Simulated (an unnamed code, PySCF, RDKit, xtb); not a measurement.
**C2H6BeFSi+: a search for the lowest isomer**

Given the formula C2H6BeFSi+ (charge +1) and nothing else, which arrangement of the atoms is the most stable in the gas at 600 K, and what are its properties?

The funnel: GFN2-xTB relaxations, single points with a density functional, relaxations at B3LYP/6-31G*, harmonic vibrations, and a last energy at a higher level. All values are calculated.

7 further runs of the same task are left out: 7 set aside as unsound or not needed.

### Step 1. Possible bonding patterns

All bonding patterns within simple valence rules are listed by program: one Lewis structure each, at most two rings and one unusual centre or charged pair. O–O, O–halogen and N–halogen bonds and N–N–N chains are not drawn. That gives 94 candidates.

c001 [BeH][CH2][SiH+]CF; c011 [BeH][SiH2][CH+]CF; c014 [BeH][CH2][CH+][SiH2]F; c033 [BeH][C+]([SiH3])CF; c041 [BeH][SiH+]CCF; c055 C[C@H](F)[Be][SiH2+]; c056 [F][Be][CH+]C[SiH3]; c059 [BeH][C@]([CH2+])(F)[SiH3]; c064 [CH2+][SiH2][Be-]([CH2+])[F]; c066 [F][Be][CH2][CH+][SiH3]; c073 C[C+]([SiH3])[Be][F]; c081 [CH2+][CH2][Be][SiH2]F; c100 [CH2+][CH2][Be-]([F])[SiH2+]; c104 [BeH][CH+][SiH2]CF; c110 [CH3][Be-]([SiH2+])[CH+]F; c129 [BeH][Si+](C)CF; c137 [BeH][C@H]([CH2+])[SiH2]F; c155 [CH2+][Be][C@H](F)[SiH3]; c160 [CH3][Be-]([F])[CH+][SiH2+]; c169 C[SiH2][CH+][Be][F]; c174 FC[CH+][Be][SiH3]; c202 [CH2+][Be-]([CH3])[SiH+]F; c208 [BeH][Si@H](F)[CH+]C; c210 [BeH][C@H](F)C[SiH2+]; c214 F[CH2][Be][CH+][SiH3]; c217 [BeH][C+](F)C[SiH3]; c242 [CH2+][Be][CH2][SiH2]F; c243 [BeH][SiH2][C@H]([CH2+])F; c285 [BeH][C+](C)[SiH2]F; c286 [BeH][C@](C)(F)[SiH2+]; c294 CC[SiH+][Be][F]; c312 [CH2+][Be][Si@H](C)F; c313 [CH3][Be][CH2][SiH+]F; c340 [CH3][Be][Si+](C)F; c344 [BeH][SiH+][C@H](C)F; c365 [CH2+][SiH+][Be-]([CH3])[F]; c366 C[CH+][SiH2][Be][F]; c371 [BeH][CH2]C[SiH+]F; c407 C[SiH+][Be][CH2]F; c428 [BeH][Si@H](C)[CH+]F; and 54 more.

Candidates are built by distance geometry, with a force field where one applies, in up to four conformers (letters a to d). 6 starts with atoms placed at random are added, to find patterns that the rules miss.

### Step 2. Cheap relaxation of all starts

All 166 starts are relaxed the same way. One of them, c675a (enumerated, embedded by distance geometry and UFF), in full:

start.xyz reads:

```xyz
11
c675a
C      0.043427    -1.295099    -2.919830
C      0.596904    -1.029456     0.018138
Be    -1.021463    -3.730620    -0.998435
F     -1.083267    -3.911601    -0.860443
Si    -0.629443    -1.575380    -1.237123
H     -0.477258    -0.651588    -3.634183
H      0.985627    -1.766581    -3.221949
H     -1.893834    -0.895992    -1.071773
H      0.174872    -1.213665     1.068290
H      1.515817    -1.628782    -0.083529
H      0.787370     0.058146    -0.050272
```

Launch:

```console
$ xtb start.xyz --gfn 2 --opt --chrg 1
```

What it wrote, shortened:

```text
* xtb version 6.7.1
[...]
          :  # basis functions                  32          :
[...]
          :  # electrons                        26          :
[...]
          :  Hamiltonian                  GFN2-xTB          :
[...]
          :  net charge                          1          :
          :  unpaired electrons                  0          :
[...]
   *** convergence criteria satisfied after 16 iterations ***
[...]
   *** GEOMETRY OPTIMIZATION CONVERGED AFTER 45 ITERATIONS ***
[...]
   *** convergence criteria satisfied after 3 iterations ***
[...]
         ::                     SUMMARY                     ::
         :::::::::::::::::::::::::::::::::::::::::::::::::::::
         :: total energy             -14.094322063655 Eh    ::
         :: gradient norm              0.000674192547 Eh/a0 ::
         :: HOMO-LUMO gap              3.717958824309 eV    ::
         ::.................................................::
         :: SCC energy               -14.249419382959 Eh    ::
         :: -> isotropic ES            0.070276758706 Eh    ::
         :: -> anisotropic ES         -0.013128065961 Eh    ::
         :: -> anisotropic XC         -0.006246391887 Eh    ::
         :: -> dispersion             -0.004441525231 Eh    ::
         :: repulsion energy           0.155097319304 Eh    ::
         :: add. restraining           0.000000000000 Eh    ::
         :: total charge               1.000000000000 e     ::
         :::::::::::::::::::::::::::::::::::::::::::::::::::::
[...]
        13        2.0000           -0.5921957             -16.1145 (HOMO)
        14                         -0.4555633             -12.3965 (LUMO)
[...]
          | TOTAL ENERGY              -14.094322063655 Eh   |
          | GRADIENT NORM               0.000674192547 Eh/α |
          | HOMO-LUMO GAP               3.717958824309 eV   |
           -------------------------------------------------
[...]
```

### Step 3. What the search left

129 of the 166 relaxations converged; 39 ended on a minimum already found. 90 distinct structures remain, the lowest 22 here:

```
label  start                     SMILES after     spin  energy (kcal/mol)           note
c443a  drawn                  [BeH][Si+](F)CC  singlet                0.0               
c789a  drawn                 C[Si+](C)[Be][F]  singlet                2.3               
c066a  drawn       [BeH][F].[CH2][CH][SiH2] ‡  singlet                4.8  loosely bound
c137a  drawn    [H]1[BeH][F][SiH2][CH][CH]1 ‡  singlet                5.5  bonds changed
c653a  drawn                  CC[SiH+][Be][F]  singlet                6.9  bonds changed
c294b  drawn                  CC[SiH+][Be][F]  singlet                7.1               
c365a  drawn              C[SiH+][CH2][Be][F]  singlet               11.5  bonds changed
c986b  drawn      [F][SiH][BeH]1[CH2][CH2]1 ‡  singlet               12.5  bonds changed
c986a  drawn      [F][SiH][BeH]1[CH2][CH2]1 ‡  singlet               12.5  bonds changed
c520a  drawn              [BeH][CH2][Si+](C)F  singlet               12.9  bonds changed
c828a  drawn    [F][SiH][CH]1[BeH][H][CH2]1 ‡  singlet               13.0  bonds changed
c849b  drawn              C[SiH+][CH2][Be][F]  singlet               13.1               
c208a  drawn    [F][SiH][CH]1[BeH][H][CH2]1 ‡  singlet               13.9  bonds changed
c936b  drawn           C[C@H]([SiH2+])[Be][F]  singlet               18.8               
c340b  drawn               [CH3][Be][Si+](C)F  singlet               20.3               
c340a  drawn               [CH3][Be][Si+](C)F  singlet               20.5               
c690a  drawn             [F][Be][CH2]C[SiH2+]  singlet               21.5               
c690b  drawn             [F][Be][CH2]C[SiH2+]  singlet               22.6               
c014b  drawn  [F][SiH]12[H][BeH]1[CH2][CH]2 ‡  singlet               23.5  bonds changed
c927a  drawn               [BeH][CH2]C[SiH+]F  singlet               25.1  bonds changed
c371b  drawn               [BeH][CH2]C[SiH+]F  singlet               25.7               
c100a  drawn      [CH2][CH2][Be]([F])[SiH2] ‡  singlet               26.4  bonds changed
```

‡ marks the bonded skeleton alone, with all bonds drawn single: no Lewis structure was assigned that passes a check against the bond lengths.

### Step 4. Second filter: single points

A choice of the minima (the low ones first, few conformers of a pattern, up to a cap) and the lowest that fell apart get a single point at r2SCAN-D4/def2-SVP on the tight-binding geometry, and one at HF/STO-3G for comparison. The lowest singlets are also tried as triplets at the same geometry (label ending in t). Within 30 kcal/mol but not screened, among others: c690a, c690b, c014b, c927a, c371b, c100a, c100b, c371a. The first, c443a:

input.yaml reads:

```yaml
crystal:
  periodic: [false, false, false]
  atoms:
    - {symbol: C, position_ang: [0.598363, -1.582151, -0.233891]}
    - {symbol: C, position_ang: [0.221739, -2.975539, -0.761510]}
    - {symbol: Be, position_ang: [2.208626, 0.414377, -3.336705]}
    - {symbol: F, position_ang: [1.615814, 0.939206, -0.579773]}
    - {symbol: Si, position_ang: [1.365139, -0.366202, -1.463752]}
    - {symbol: H, position_ang: [2.868425, 1.166128, -4.141742]}
    - {symbol: H, position_ang: [-0.299359, -1.111713, 0.196658]}
    - {symbol: H, position_ang: [1.293848, -1.697578, 0.611461]}
    - {symbol: H, position_ang: [1.088602, -3.505787, -1.146865]}
    - {symbol: H, position_ang: [-0.524865, -2.917191, -1.549058]}
    - {symbol: H, position_ang: [-0.196561, -3.568362, 0.047302]}
basis:
  gaussian:
    orbitals: def2-SVP
total_charge: 1
hamiltonian:
  xc: r2scan
  dispersion: d4
scf:
  lower_state_search: off
```

Launch:

```console
$ dft run input.yaml --threads 2 --pin off --max-ram 4350MiB --events-out events.jsonl --progress --plain --runs-dir runs
```

What it wrote, shortened:

```text
Warning: RAYON_NUM_THREADS=2 ignored (pool sized by the plan → 2); use --threads N
Functional definition: r2SCAN
  name "r2SCAN"
[...]
1142 factors; their error is unknown
[...]
mean field -13149.93200952 eV, -483.2510880057 hartree, gradient 6.7e-6 eV, S^2 0.000000; 0 other end points of the search recorded, 0 dependent functions left out
reference -13149.93202472 eV, -483.2510885642 hartree; 22, 22 occupied and 77, 77 virtual orbitals, 1142 factors
Total energy: -13149.97681856 eV, -483.2527347076 hartree
Checks for a lower state left out: stability, starts, cluster_reference, orbital_swaps, neighbouring_geometries, increment
```

It took 0.76 s on 2 threads of Intel Xeon 6975P-C (Granite Rapids), shared host.

Relative energies in kcal/mol, each column from its lowest structure that stays in one piece:

```
 label                         SMILES     spin  GFN2-xTB  HF/STO-3G  r2SCAN-D4/def2-SVP
 c365a            C[SiH+][CH2][Be][F]  singlet      11.5       14.0                 0.0
 c849b            C[SiH+][CH2][Be][F]  singlet      13.1       19.7                 5.5
 c789a               C[Si+](C)[Be][F]  singlet       2.3        0.0                 7.2
 c520a            [BeH][CH2][Si+](C)F  singlet      12.9       61.1                22.1
 c936b         C[C@H]([SiH2+])[Be][F]  singlet      18.8       39.6                25.7
 c653a                CC[SiH+][Be][F]  singlet       6.9       18.6                28.2
 c294b                CC[SiH+][Be][F]  singlet       7.1       18.7                28.3
 c340a             [CH3][Be][Si+](C)F  singlet      20.5       59.5                32.3
 c340b             [CH3][Be][Si+](C)F  singlet      20.3       62.8                34.1
 c511b     [CH2][CH2].[F][Be][SiH2] ‡  singlet      33.4       58.3                35.5
 c066a     [BeH][F].[CH2][CH][SiH2] ‡  singlet       4.8       63.5                37.1
 c137a  [H]1[BeH][F][SiH2][CH][CH]1 ‡  singlet       5.5       59.9                42.4
 c828a  [F][SiH][CH]1[BeH][H][CH2]1 ‡  singlet      13.0      103.2                51.5
 c443a                [BeH][Si+](F)CC  singlet       0.0       73.8                52.0
 c208a  [F][SiH][CH]1[BeH][H][CH2]1 ‡  singlet      13.9      103.8                52.8
 c986a    [F][SiH][BeH]1[CH2][CH2]1 ‡  singlet      12.5      103.0                67.3
 c986b    [F][SiH][BeH]1[CH2][CH2]1 ‡  singlet      12.5      103.6                67.5
c789at               C[Si+](C)[Be][F]  triplet         –          –                78.7
c365at            C[SiH+][CH2][Be][F]  triplet         –          –               104.7
```

‡ marks the bonded skeleton alone, with all bonds drawn single: no Lewis structure was assigned that passes a check against the bond lengths.

Measured from c365a, GFN2-xTB misplaces c986b by 67 kcal/mol against r2SCAN-D4/def2-SVP, so minima dropped on its energies alone could hide the lowest isomer.

### Step 5. Third filter: density-functional geometries

3 candidates are relaxed at B3LYP/6-31G* (chosen among the lowest in one piece). The first, c365a:

input.yaml reads:

```yaml
basis:
  gaussian: {orbitals: 6-31G_st_-spherical.json}
crystal:
  periodic: [false, false, false]
  atoms:
    - {symbol: C, position_ang: [0.315997, -0.338670, -1.437049]}
    - {symbol: C, position_ang: [-1.291093, -3.088893, -0.625578]}
    - {symbol: Be, position_ang: [2.040576, -0.174848, -1.074715]}
    - {symbol: F, position_ang: [3.360745, -0.163239, -0.784239]}
    - {symbol: Si, position_ang: [-0.495120, -1.945429, -1.881724]}
    - {symbol: H, position_ang: [-0.204486, 0.075263, -0.567972]}
    - {symbol: H, position_ang: [0.131767, 0.368668, -2.252594]}
    - {symbol: H, position_ang: [-0.544238, -2.340951, -3.281135]}
    - {symbol: H, position_ang: [-0.936543, -4.115090, -0.738582]}
    - {symbol: H, position_ang: [-1.085089, -2.781208, 0.401062]}
    - {symbol: H, position_ang: [-2.375601, -3.115811, -0.747108]}
total_charge: 1
hamiltonian: {xc: {name: B3LYP}}
scf: {lower_state_search: "off"}
relax: {f_tol: 0.003}
```

The basis set 6-31G* is read from a file made from the Basis Set Exchange's data (not shown).

Launch:

```console
$ dft run input.yaml --threads 2 --pin off --max-ram 4350MiB --events-out events.jsonl --progress --plain --runs-dir runs
```

What it wrote:

```text
Warning: RAYON_NUM_THREADS=2 ignored (pool sized by the plan → 2); use --threads N
The last accepted step is kept in runs//last_step.txt (removed where the run ends without a failure and the disk answers)
Functional definition: B3LYP
  name "B3LYP"
  parameter a0 = 0.2
  parameter ax = 0.72
  parameter ac = 0.81
  exchange = (1 - a0 - ax)*slater_x + ax*b88_x + a0*exact_x
  correlation = (1 - ac)*vwn_rpa_c + ac*lyp_c
these checks for a lower state are left out or cut short: stability, starts, cluster_reference, orbital_swaps, neighbouring_geometries, increment
992 factors; integrals over basis functions are off by at most 4.1e-4 eV
mean field evaluation 1: about -13144.8888 eV, gradient 9.4e1 eV
mean field evaluation 2: about -13112.9207 eV, gradient 1.6e2 eV
mean field evaluation 4: about -13162.5770 eV, gradient 8.8e0 eV
mean field evaluation 8: about -13162.8129 eV, gradient 7.1e-1 eV
mean field evaluation 16: about -13162.8141 eV, gradient 1.2e-5 eV
mean field -13162.81411314 eV, -483.7244965819 hartree, gradient 4.1e-6 eV, S^2 0.000000; 0 other end points of the search recorded, 0 dependent functions left out
the calculation of the forces begins
reference -13162.81436627 eV, -483.7245058844 hartree; 22, 22 occupied and 64, 64 virtual orbitals, 992 factors
relax step   1: F+E_penalty+E_count = -13162.81411314 eV  Δ(F+E_penalty+E_count) = +0.000e0 eV  max|allowed force component| = 1.170e0 eV/Å  Δτ_max = 0.0000 Å  (16 SCF iters, accepted)
these checks for a lower state are left out or cut short: stability, starts, cluster_reference, orbital_swaps, neighbouring_geometries, increment
992 factors; integrals over basis functions are off by at most 4.2e-4 eV
mean field -13162.92406694 eV, -483.7285373098 hartree, gradient 1.5e-6 eV, S^2 0.000000; 0 other end points of the search recorded, 0 dependent functions left out
the calculation of the forces begins
reference -13162.92431806 eV, -483.7285465381 hartree; 22, 22 occupied and 64, 64 virtual orbitals, 992 factors
relax step   2: F+E_penalty+E_count = -13162.92406694 eV  Δ(F+E_penalty+E_count) = -1.100e-1 eV  max|allowed force component| = 4.190e-1 eV/Å  Δτ_max = 0.1144 Å  (21 SCF iters, accepted)
these checks for a lower state are left out or cut short: stability, starts, cluster_reference, orbital_swaps, neighbouring_geometries, increment
992 factors; integrals over basis functions are off by at most 4.2e-4 eV
mean field evaluation 32: about -13162.9528 eV, gradient 1.3e-6 eV
mean field -13162.95275595 eV, -483.7295916112 hartree, gradient 1.4e-6 eV, S^2 0.000000; 0 other end points of the search recorded, 0 dependent functions left out
the calculation of the forces begins
reference -13162.95300536 eV, -483.7296007770 hartree; 22, 22 occupied and 64, 64 virtual orbitals, 992 factors
relax step   3: F+E_penalty+E_count = -13162.95275595 eV  Δ(F+E_penalty+E_count) = -2.869e-2 eV  max|allowed force component| = 1.936e-1 eV/Å  Δτ_max = 0.1200 Å  (21 SCF iters, accepted)
[... from here on, the SCF cycles and remarks between the steps are left out ...]
relax step   4: F+E_penalty+E_count = -13162.95525021 eV  Δ(F+E_penalty+E_count) = -2.494e-3 eV  max|allowed force component| = 1.678e-1 eV/Å  Δτ_max = 0.0437 Å  (20 SCF iters, accepted)
relax step   5: F+E_penalty+E_count = -13162.95740073 eV  Δ(F+E_penalty+E_count) = -2.151e-3 eV  max|allowed force component| = 5.819e-2 eV/Å  Δτ_max = 0.0182 Å  (21 SCF iters, accepted)
relax step   6: F+E_penalty+E_count = -13162.95782667 eV  Δ(F+E_penalty+E_count) = -4.259e-4 eV  max|allowed force component| = 2.322e-2 eV/Å  Δτ_max = 0.0186 Å  (20 SCF iters, accepted)
relax step   7: F+E_penalty+E_count = -13162.95804490 eV  Δ(F+E_penalty+E_count) = -2.182e-4 eV  max|allowed force component| = 1.741e-2 eV/Å  Δτ_max = 0.0219 Å  (20 SCF iters, accepted)
relax step   8: F+E_penalty+E_count = -13162.95823233 eV  Δ(F+E_penalty+E_count) = -1.874e-4 eV  max|allowed force component| = 2.011e-2 eV/Å  Δτ_max = 0.0285 Å  (20 SCF iters, accepted)
relax step   9: F+E_penalty+E_count = -13162.95836816 eV  Δ(F+E_penalty+E_count) = -1.358e-4 eV  max|allowed force component| = 1.622e-2 eV/Å  Δτ_max = 0.0277 Å  (20 SCF iters, accepted)
relax step  10: F+E_penalty+E_count = -13162.95845144 eV  Δ(F+E_penalty+E_count) = -8.327e-5 eV  max|allowed force component| = 1.253e-2 eV/Å  Δτ_max = 0.0169 Å  (13 SCF iters, accepted)
relax step  11: F+E_penalty+E_count = -13162.95850120 eV  Δ(F+E_penalty+E_count) = -4.977e-5 eV  max|allowed force component| = 4.673e-3 eV/Å  Δτ_max = 0.0134 Å  (13 SCF iters, accepted)
relax step  12: F+E_penalty+E_count = -13162.95851111 eV  Δ(F+E_penalty+E_count) = -9.903e-6 eV  max|allowed force component| = 6.986e-3 eV/Å  Δτ_max = 0.0087 Å  (13 SCF iters, accepted)
relax step  13: F+E_penalty+E_count = -13162.95847953 eV  Δ(F+E_penalty+E_count) = +3.158e-5 eV  max|allowed force component| = 1.799e-2 eV/Å  Δτ_max = 0.0101 Å  (14 SCF iters, rejected (line search))
these checks for a lower state are left out or cut short: stability, starts, cluster_reference, orbital_swaps, neighbouring_geometries, increment
992 factors; integrals over basis functions are off by at most 4.1e-4 eV
mean field -13162.95851577 eV, -483.7298032808 hartree, gradient 1.9e-6 eV, S^2 0.000000; 0 other end points of the search recorded, 0 dependent functions left out
the calculation of the forces begins
reference -13162.95876465 eV, -483.7298124269 hartree; 22, 22 occupied and 64, 64 virtual orbitals, 992 factors
relax step  14: F+E_penalty+E_count = -13162.95851577 eV  Δ(F+E_penalty+E_count) = -4.663e-6 eV  max|allowed force component| = 1.206e-3 eV/Å  Δτ_max = 0.0024 Å  (13 SCF iters, accepted)
Total energy: -13162.95876465 eV, -483.7298124269 hartree
Atom 0 at     0.197827    -0.269379    -1.420359 Å, force    -0.000046     0.000244     0.000463 eV/Å
Atom 1 at    -1.225332    -3.045799    -0.610506 Å, force     0.000787    -0.000120    -0.000107 eV/Å
Atom 2 at     1.896711    -0.344289    -1.121180 Å, force     0.001052    -0.000051    -0.000056 eV/Å
Atom 3 at     3.228511    -0.477666    -0.883915 Å, force    -0.001206     0.000126    -0.000115 eV/Å
Atom 4 at    -0.514617    -1.860343    -1.827612 Å, force    -0.000184     0.000222    -0.001002 eV/Å
Atom 5 at    -0.205027     0.170017    -0.498095 Å, force    -0.000175    -0.000183    -0.000231 eV/Å
Atom 6 at     0.138456     0.439743    -2.258291 Å, force     0.000385    -0.000571     0.000114 eV/Å
Atom 7 at    -0.443482    -2.291967    -3.237396 Å, force    -0.000085     0.000303     0.000453 eV/Å
Atom 8 at    -0.684029    -4.001465    -0.659910 Å, force     0.000021    -0.000069     0.000073 eV/Å
Atom 9 at    -1.206124    -2.669393     0.416039 Å, force    -0.000396    -0.000059     0.000103 eV/Å
Atom 10 at    -2.265979    -3.269667    -0.888409 Å, force    -0.000153     0.000158     0.000305 eV/Å
Dipole moment:    -0.869274    -0.122347    -0.191290 e Å
Checks for a lower state left out: stability, starts, cluster_reference, orbital_swaps, neighbouring_geometries, increment
```

Run time: 15 s. Hardware: 2 threads of Intel Xeon 6975P-C (Granite Rapids), shared host.

Energy change by step (eV): 0.0000, -0.1100, -0.1386, -0.1411, -0.1433, -0.1437, -0.1439, -0.1441, -0.1443, -0.1443, -0.1444, -0.1444, -0.1444, -0.1444.

After the run. Bond lengths: C1–Be3 1.727 Å, Be3–F4 1.359 Å, C1–Si5 1.790 Å, C2–Si5 1.842 Å, C1–H6 1.098 Å, C1–H7 1.099 Å, Si5–H8 1.476 Å, C2–H9 1.099 Å, C2–H10 1.094 Å, C2–H11 1.100 Å. Some angles: C1–Be3–F4 176.9°, Be3–C1–Si5 113.1°, C1–Si5–C2 125.1°, Be3–C1–H6 103.5°, Be3–C1–H7 102.3°, Si5–C1–H6 113.6°, Si5–C1–H7 112.2°, C1–Si5–H8 117.3°, C2–Si5–H8 117.5°, Si5–C2–H9 109.9°.

(Continued in part 2 of 3.)
